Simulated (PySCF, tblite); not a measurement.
**C5H11O2PSe: geometry, infrared bands and NMR shifts**

Aim: predict the infrared bands and NMR shifts of C5H11O2PSe (`OCP(=[Se])(CO)C1CC1`).

Programs: tblite 0.8.0 and PySCF 2.14.0, with density-fitted response routines of our own. Each step states its level of theory. These are calculated values for one molecule in the gas phase, unless marked as measured. Atoms are numbered from 0 throughout.

### 1 The molecule as given

20 atoms, charge 0, multiplicity 1; geometry from: force field or distance geometry start.

Bonds of the start (Å): O0–C1 1.40, C1–P2 1.81, P2–Se3 2.01, P2–C4 1.83, C4–O5 1.41, P2–C6 1.80, C6–C7 1.54, C7–C8 1.51, C8–C6 1.51, O0–H9 0.99, C1–H10 1.10, C1–H11 1.12, C4–H12 1.11, C4–H13 1.11, O5–H14 0.99, C6–H15 1.10, C7–H16 1.12, C7–H17 1.08, C8–H18 1.11, C8–H19 1.10.

### 2 Geometry optimisation with GFN2-xTB

What the job is given:

```
{"job": {"kind": "relax", "xc": "GFN2-xTB", "basis": "xTB"}, "charge": 0, "multiplicity": 1}
O     -2.527600    -1.581900    -0.056700
C     -1.258800    -1.500500    -0.634600
P     -0.328200    -0.325800     0.376100
Se    -0.133000    -1.086900     2.229700
C     -1.435900     1.115500     0.614000
O     -1.055800     2.124100    -0.291600
C      1.148600     0.320600    -0.419800
C      2.215700     0.707200     0.614100
C      2.448300    -0.440700    -0.346400
H     -3.218400    -1.152600    -0.612400
H     -1.406000    -1.186100    -1.680900
H     -0.861300    -2.547700    -0.550700
H     -2.506400     0.843700     0.508800
H     -1.215500     1.529700     1.618300
H     -1.310500     1.797600    -1.193100
H      1.016500     1.030700    -1.248400
H      2.052900     0.355700     1.665200
H      2.679200     1.675200     0.456800
H      3.198000    -0.213700    -1.134500
H      2.493100    -1.453200     0.083000
```

On the command line:

```bash
$ OMP_NUM_THREADS=1 python probes_run.py task.json out
```

This one command runs all jobs of the session in turn.

What it wrote:

```text
step      E/eV     max force
  0    -818.90571    2.424
  1    -819.15155    1.280
  2    -819.27895    0.789
  3    -819.34406    0.586
  4    -819.38158    0.474
  5    -819.41040    0.327
  6    -819.42746    0.291
  7    -819.43938    0.244
  8    -819.44934    0.238
  9    -819.45927    0.266
 10    -819.46947    0.279
 11    -819.47830    0.197
 12    -819.48514    0.159
 13    -819.49105    0.172
 14    -819.49668    0.183
 15    -819.50242    0.207
 16    -819.50924    0.200
 17    -819.51787    0.218
 18    -819.52826    0.234
 19    -819.53852    0.235
 20    -819.54728    0.225
 21    -819.55557    0.248
 22    -819.56369    0.286
 23    -819.56343    0.665
 24    -819.57606    0.171
 25    -819.58111    0.144
 26    -819.59051    0.180
 27    -819.59539    0.176
 28    -819.60081    0.268
 29    -819.60513    0.202
 30    -819.61038    0.154
 31    -819.61569    0.153
 32    -819.62097    0.122
 33    -819.62373    0.130
 34    -819.62506    0.367
 35    -819.62743    0.135
 36    -819.62983    0.060
 37    -819.63173    0.085
 38    -819.63291    0.066
 39    -819.63384    0.079
 40    -819.63497    0.079
 41    -819.63663    0.118
 42    -819.63855    0.133
 43    -819.64012    0.091
 44    -819.64131    0.082
 45    -819.64258    0.134
 46    -819.64432    0.154
 47    -819.64655    0.166
 48    -819.64897    0.133
 49    -819.65136    0.111
 50    -819.65387    0.109
 51    -819.65662    0.152
 52    -819.65907    0.146
 53    -819.66074    0.090
 54    -819.66203    0.074
 55    -819.66323    0.110
 56    -819.66431    0.151
 57    -819.66573    0.125
 58    -819.66739    0.098
 59    -819.66866    0.091
 60    -819.66986    0.081
 61    -819.67093    0.085
 62    -819.67170    0.073
 63    -819.67244    0.059
 64    -819.67328    0.092
 65    -819.67420    0.081
 66    -819.67535    0.102
 67    -819.67684    0.124
 68    -819.67849    0.097
 69    -819.68001    0.087
 70    -819.68107    0.068
 71    -819.68177    0.077
 72    -819.68271    0.099
 73    -819.68405    0.108
 74    -819.68523    0.250
 75    -819.68685    0.144
 76    -819.68836    0.083
 77    -819.69041    0.104
 78    -819.69219    0.117
 79    -819.69462    0.072
 80    -819.69557    0.072
 81    -819.69623    0.103
 82    -819.69707    0.094
 83    -819.69791    0.134
 84    -819.69868    0.068
 85    -819.69928    0.081
 86    -819.69988    0.087
 87    -819.70051    0.076
 88    -819.70117    0.058
 89    -819.70172    0.058
 90    -819.70233    0.100
 91    -819.70329    0.126
 92    -819.70463    0.224
 93    -819.70682    0.207
 94    -819.70931    0.286
 95    -819.71207    0.141
 96    -819.70588    1.050
 97    -819.71677    0.155
 98    -819.72082    0.158
 99    -819.69586    0.848
100    -819.72098    0.273
101    -819.72649    1.193
102    -819.73877    0.501
103    -819.76051    0.422
104    -819.77090    1.664
105    -819.80152    0.410
106    -819.82760    0.442
107    -819.80699    1.881
108    -819.85241    0.301
109    -819.86209    0.271
110    -819.86187    1.085
111    -819.87865    0.188
112    -819.88408    0.173
113    -819.89810    0.401
114    -819.90435    0.133
115    -819.90820    0.213
116    -819.91240    0.181
117    -819.91474    0.131
118    -819.91758    0.124
119    -819.92029    0.116
120    -819.92287    0.094
121    -819.92513    0.092
122    -819.92707    0.082
123    -819.92855    0.146
124    -819.92964    0.059
125    -819.93047    0.105
126    -819.93112    0.057
127    -819.93179    0.045
128    -819.93256    0.077
129    -819.93360    0.088
130    -819.93458    0.073
131    -819.93533    0.064
132    -819.93588    0.050
133    -819.93636    0.045
134    -819.93683    0.056
135    -819.93730    0.060
136    -819.93781    0.060
137    -819.93836    0.044
138    -819.93894    0.048
139    -819.93944    0.049
140    -819.93978    0.063
141    -819.94001    0.068
142    -819.94025    0.060
143    -819.94055    0.048
144    -819.94092    0.050
145    -819.94130    0.041
146    -819.94172    0.062
147    -819.94217    0.062
148    -819.94268    0.049
149    -819.94333    0.047
150    -819.94404    0.057
151    -819.94471    0.056
152    -819.94537    0.064
153    -819.94600    0.060
154    -819.94661    0.054
155    -819.94723    0.049
156    -819.94783    0.057
157    -819.94837    0.080
158    -819.94894    0.061
159    -819.94958    0.055
160    -819.95034    0.066
161    -819.95101    0.082
162    -819.95183    0.076
163    -819.95272    0.099
164    -819.95356    0.100
165    -819.95446    0.083
166    -819.95522    0.072
167    -819.95606    0.061
168    -819.95696    0.093
169    -819.95787    0.063
170    -819.95848    0.074
171    -819.95891    0.045
172    -819.95917    0.037
173    -819.95944    0.040
174    -819.95961    0.034
175    -819.95976    0.020
176    -819.95990    0.023
177    -819.96007    0.038
178    -819.96028    0.046
179    -819.96054    0.050
180    -819.96079    0.032
181    -819.96098    0.028
182    -819.96111    0.030
183    -819.96123    0.030
184    -819.96138    0.026
185    -819.96154    0.026
186    -819.96168    0.024
187    -819.96179    0.025
188    -819.96190    0.026
189    -819.96203    0.031
190    -819.96214    0.028
191    -819.96221    0.018
192    -819.96225    0.013
193    -819.96228    0.010
194    -819.96230    0.012
195    -819.96233    0.012
196    -819.96236    0.013
197    -819.96240    0.013
198    -819.96243    0.013
199    -819.96246    0.010
```

Along the way: (not every step is listed)

| step | energy from step 0 (eV) | largest force (eV/Å) |
| --- | --- | --- |
| 0 | 0.0000 | 2.4235 |
| 1 | -0.2458 | 1.2799 |
| 2 | -0.3732 | 0.7885 |
| 3 | -0.4384 | 0.5862 |
| 4 | -0.4759 | 0.4741 |
| 5 | -0.5047 | 0.3272 |
| 6 | -0.5217 | 0.2911 |
| 7 | -0.5337 | 0.2443 |
| 8 | -0.5436 | 0.2380 |
| 26 | -0.6848 | 0.1804 |
| 44 | -0.7356 | 0.0822 |
| 62 | -0.7660 | 0.0733 |
| 80 | -0.7899 | 0.0721 |
| 98 | -0.8151 | 0.1580 |
| 116 | -1.0067 | 0.1814 |
| 134 | -1.0311 | 0.0557 |
| 152 | -1.0397 | 0.0642 |
| 170 | -1.0528 | 0.0736 |
| 188 | -1.0562 | 0.0256 |
| 194 | -1.0566 | 0.0118 |
| 195 | -1.0566 | 0.0120 |
| 196 | -1.0566 | 0.0127 |
| 197 | -1.0567 | 0.0131 |
| 198 | -1.0567 | 0.0135 |
| 199 | -1.0567 | 0.0103 |

Close pairs (by a distance rule), those that changed most:

| bond | before (Å) | after (Å) | change (Å) |
| --- | --- | --- | --- |
| P2–Se3 | 2.013 | 2.094 | +0.080 |
| C1–P2 | 1.808 | 1.867 | +0.060 |
| C7–H16 | 1.120 | 1.082 | -0.038 |
| P2–C4 | 1.833 | 1.868 | +0.035 |
| C6–C7 | 1.535 | 1.502 | -0.033 |
| C8–H18 | 1.111 | 1.080 | -0.032 |
| C7–C8 | 1.515 | 1.489 | -0.026 |
| C1–H11 | 1.123 | 1.098 | -0.025 |

The end geometry stands in the next job.

### 3 Infrared spectrum with GFN2-xTB

What the job is given:

```
{"job": {"kind": "ir", "xc": "GFN2-xTB", "basis": "xTB"}, "charge": 0, "multiplicity": 1}
O     -2.536082    -1.226748    -0.661635
C     -1.165332    -1.161370    -0.952411
P     -0.348065    -0.189535     0.416532
Se    -0.331066    -1.254267     2.219155
C     -1.426005     1.334554     0.494945
O     -1.915098     1.720176    -0.750506
C      1.256943     0.344642    -0.257469
C      2.359374     0.610313     0.727304
C      2.407282    -0.612638    -0.120518
H     -2.649933    -1.727833     0.159389
H     -1.053465    -0.650567    -1.912419
H     -0.701804    -2.154810    -1.015209
H     -2.223995     1.129420     1.224013
H     -0.809555     2.152226     0.882902
H     -2.555800     1.058652    -1.047048
H      1.182991     0.964486    -1.143480
H      2.133220     0.478586     1.776956
H      3.037960     1.423640     0.519466
H      3.122099    -0.668910    -0.927519
H      2.211183    -1.559337     0.364514
```

What it wrote:

```text
mode    cm-1     km/mol
  1      40.1      0.03
  2      54.6      7.07
  3      80.4      4.92
  4     102.4      1.92
  5     110.3      3.41
  6     139.1      6.60
  7     167.2      5.48
  8     204.7      1.66
  9     256.1      0.28
 10     284.7      5.11
 11     315.0      5.79
 12     367.8      7.82
 13     430.6    179.53
 14     487.6     49.03
 15     500.1    210.45
 16     657.2     61.87
 17     675.1     17.31
 18     726.1     52.09
 19     799.7     14.11
 20     813.1     71.49
 21     820.4     49.18
 22     833.4     24.59
 23     959.8      0.14
 24     980.6     24.25
 25    1009.6     56.29
 26    1057.3     52.46
 27    1060.5     28.20
 28    1071.5     21.41
 29    1073.2    121.97
 30    1081.6      0.51
 31    1091.5     22.92
 32    1116.1      2.65
 33    1147.8      0.30
 34    1192.8     10.15
 35    1222.9      9.63
 36    1243.7     12.47
 37    1303.3    126.98
 38    1309.3    120.48
 39    1319.6      5.44
 40    1415.7      3.16
 41    1423.1      1.39
 42    1423.3      6.72
 43    1471.6      3.11
 44    2858.4     18.77
 45    2885.4     16.77
 46    2939.8      6.53
 47    2957.0      8.28
 48    3019.4     10.12
 49    3066.3      6.44
 50    3068.7      6.51
 51    3090.5     11.46
 52    3102.9     37.99
 53    3460.5     17.40
 54    3480.8     38.87
```

Which atoms move in the most intense modes:

| cm⁻¹ | km/mol | atoms |
| --- | --- | --- |
| 431 | 179.5 | H9 85 % |
| 500 | 210.4 | H14 87 % |
| 657 | 61.9 | P2 31 %, C4 22 %, C6 14 % |
| 813 | 71.5 | H18 15 %, H19 14 %, H12 12 %, H13 11 % |
| 1010 | 56.3 | H15 29 %, C6 15 %, H16 12 %, H19 12 % |
| 1073 | 122.0 | O5 28 %, C4 22 %, H13 19 % |
| 1303 | 127.0 | H9 52 %, H10 21 %, O0 10 % |
| 1309 | 120.5 | H14 53 %, H13 22 % |

### 4 NMR shieldings: PBE0/pcSseg-1

Same as in step 3 but for these lines:

```diff
@@ -1,2 +1,2 @@
-{"job": {"kind": "ir", "xc": "GFN2-xTB", "basis": "xTB"}, "charge": 0, "multiplicity": 1}
+{"job": {"kind": "nmr", "xc": "PBE0", "basis": "pcSseg-1"}, "charge": 0, "multiplicity": 1}
 O     -2.536082    -1.226748    -0.661635
```

Level: GIAO PBE0/pcSseg-1 NMR shielding, non-relativistic, gas phase.

What it wrote:

```text
coarse grid: 77200 points
cycle   1  E = -3089.2352701361  dE =  3.995e-01  |g| = 1.039e+00  |ddm| = 4.218e+00
cycle   2  E = -3089.0878910965  dE =  1.474e-01  |g| = 1.249e+00  |ddm| = 1.954e+00
cycle   3  E = -3089.3699463845  dE = -2.821e-01  |g| = 2.529e-01  |ddm| = 1.449e+00
cycle   4  E = -3089.3810889165  dE = -1.114e-02  |g| = 6.414e-02  |ddm| = 2.946e-01
cycle   5  E = -3089.3818321997  dE = -7.433e-04  |g| = 2.474e-02  |ddm| = 1.175e-01
cycle   6  E = -3089.3820161244  dE = -1.839e-04  |g| = 4.115e-03  |ddm| = 4.801e-02
cycle   7  E = -3089.3820203436  dE = -4.219e-06  |g| = 1.442e-03  |ddm| = 6.959e-03
final grid: 162552 points
cycle   8  E = -3089.3820850437  dE =  2.025e-07  |g| = 1.829e-03  |ddm| = 3.995e-03
cycle   9  E = -3089.3820844809  dE =  5.628e-07  |g| = 2.415e-03  |ddm| = 3.883e-03
cycle  10  E = -3089.3820857940  dE = -1.313e-06  |g| = 1.400e-04  |ddm| = 2.260e-03
cycle  11  E = -3089.3820857977  dE = -3.733e-09  |g| = 2.367e-05  |ddm| = 1.512e-04
cycle  12  E = -3089.3820857978  dE = -8.276e-11  |g| = 4.966e-06  |ddm| = 2.886e-05
converged SCF energy = -3089.3820857978

GIAO shielding tensors (ppm)
atom      isotropic    diamagn.    paramagn.     s11        s22        s33       span
  0 O      324.139     389.441     -65.302    291.710    311.138    369.569     77.859
  1 C      117.208     253.692    -136.484     91.403    111.408    148.812     57.409
  2 P      249.847     966.859    -717.012    167.325    232.542    349.674    182.349
  3 Se    2405.701    3002.648    -596.947   2252.269   2329.834   2635.000    382.731
  4 C      111.893     250.085    -138.192     72.686    106.199    156.793     84.106
  5 O      306.650     389.372     -82.723    275.728    303.491    340.731     65.003
  6 C      180.195     255.141     -74.946    143.325    172.010    225.250     81.925
  7 C      184.899     253.680     -68.781    155.569    182.743    216.384     60.815
  8 C      183.855     253.320     -69.465    156.958    180.477    214.130     57.172
  9 H       29.353      32.287      -2.934     18.262     29.310     40.488     22.225
 10 H       27.016      32.465      -5.449     23.726     27.133     30.190      6.464
 11 H       27.794      31.932      -4.138     22.582     28.544     32.256      9.673
 12 H       27.111      30.621      -3.510     22.003     29.421     29.910      7.907
 13 H       27.238      30.517      -3.279     23.501     28.388     29.826      6.325
 14 H       29.609      31.311      -1.702     19.214     29.905     39.707     20.493
 15 H       30.482      33.433      -2.951     22.538     28.382     40.525     17.987
 16 H       30.637      31.592      -0.956     22.434     31.455     38.021     15.586
 17 H       31.042      30.274       0.768     24.793     25.666     42.669     17.876
 18 H       31.041      30.400       0.641     24.922     25.580     42.621     17.699
 19 H       30.830      31.618      -0.788     23.002     31.464     38.024     15.022
```

Run time: 88 s. Hardware: 1 thread of Arm Neoverse V1, shared host; peak memory 1.1 GiB.

The references, computed at this level on geometries of the same kind, shield at (ppm): 1H TMS 31.72, 13C TMS 186.9, 17O H2O 336.1, 31P H3PO4 318.4, 77Se Me2Se 1758. Their shielding less the atom's gives the shift. The references are single molecules in the gas phase, so shifts against H2O, NH3, PH3, H3PO4 or CFCl3 are not on the usual liquid scales and can be off by tens of ppm. Atoms listed in one row are averaged.

| atoms | environment | σ (ppm) | δ (ppm) |
| --- | --- | --- | --- |
| C1, C4 | sp3 CH2 bonded to O and P | 114.6 | 72.4 |
| C6 | three-membered-ring carbon | 180.2 | 6.7 |
| C7, C8 | three-membered-ring carbon | 184.4 | 2.5 |
| H10, H13 | hydrogen on an sp3 CH2 bonded to O and P | 27.13 | 4.59 |
| H11, H12 | hydrogen on an sp3 CH2 bonded to O and P | 27.45 | 4.26 |
| H9, H14 | hydrogen on an alcohol oxygen | 29.48 | 2.24 |
| H15 | hydrogen on a three-membered-ring carbon | 30.48 | 1.24 |
| H16, H19 | hydrogen on a three-membered-ring carbon | 30.73 | 0.98 |
| H17, H18 | hydrogen on a three-membered-ring carbon | 31.04 | 0.68 |
| O0, O5 | alcohol oxygen | 315.4 | 20.7 |
| P2 | phosphorus bonded to 3 C, Se | 249.8 | 68.5 |
| Se3 | selenium bonded to P | 2406 | -647 |

The run also stored atomic charges by several schemes (e):

| atoms | Mulliken | IAO | Hirshfeld | ESP fit |
| --- | --- | --- | --- | --- |
| O0, O5 | -0.45 | -0.54 | -0.21 | -0.55 |
| C1, C4 | -0.05 | -0.25 | -0.04 | 0.02 |
| P2 | 0.38 | 0.95 | 0.31 | -0.29 |
| Se3 | -0.44 | -0.59 | -0.29 | -0.24 |
| C6 | -0.45 | -0.38 | -0.09 | 0.05 |
| C7, C8 | -0.17 | -0.28 | -0.08 | -0.26 |

Mayer bond orders: O0–C1 0.94, C1–P2 0.90, P2–Se3 1.52, P2–C4 0.87, C4–O5 0.95, P2–C6 0.87, C6–C7 0.93, C7–C8 0.98, C8–C6 0.93.

Ring of atoms C6, C7, C8: NICS(0) -45.7, NICS(1) -9.9, NICS(1)zz -27.3 ppm (means of both faces; NICS(1) differs between them: -11.1 and -8.8).

In rings of three or four atoms NICS is ruled by the nearby σ bonds, so it says little on aromaticity.

### 5 Results

```
                                                               quantity                                   value
                              strongest single infrared mode (GFN2-xTB)                    500 cm⁻¹, 210 km/mol
                                           zero-point energy (GFN2-xTB)                           96.9 kcal/mol
13C shifts against TMS (PBE0/pcSseg-1, means over atoms taken as alike)                      72.4, 6.7, 2.5 ppm
 1H shifts against TMS (PBE0/pcSseg-1, means over atoms taken as alike)  4.59, 4.26, 2.24, 1.24, 0.98, 0.68 ppm
17O shifts against H2O (PBE0/pcSseg-1, means over atoms taken as alike)                                20.7 ppm
                               31P shifts against H3PO4 (PBE0/pcSseg-1)                                68.5 ppm
                              77Se shifts against Me2Se (PBE0/pcSseg-1)                                -647 ppm
```

**Reading.** Relaxing lowered the energy by 1.057 eV in 199 steps; the close pair that moved most is P2–Se3, from 2.013 to 2.094 Å. All 54 modes are real, so the xTB geometry is a minimum. The strongest single mode, at 500 cm⁻¹, moves mainly H14. Unscaled tight-binding wavenumbers are off by several per cent, some by more. Its intensities can rank the bands wrongly. The most deshielded carbon is C1, C4 (mean) (sp3 CH2 bonded to O and P), at 72.4 ppm: pulled downfield by the heteroatom. At PBE0/pcSseg-1: The largest span, 383 ppm, is at Se3, where the paramagnetic term is -597 ppm. Spin-orbit coupling is left out, which matters for shieldings and couplings at and beside the heavy atoms.
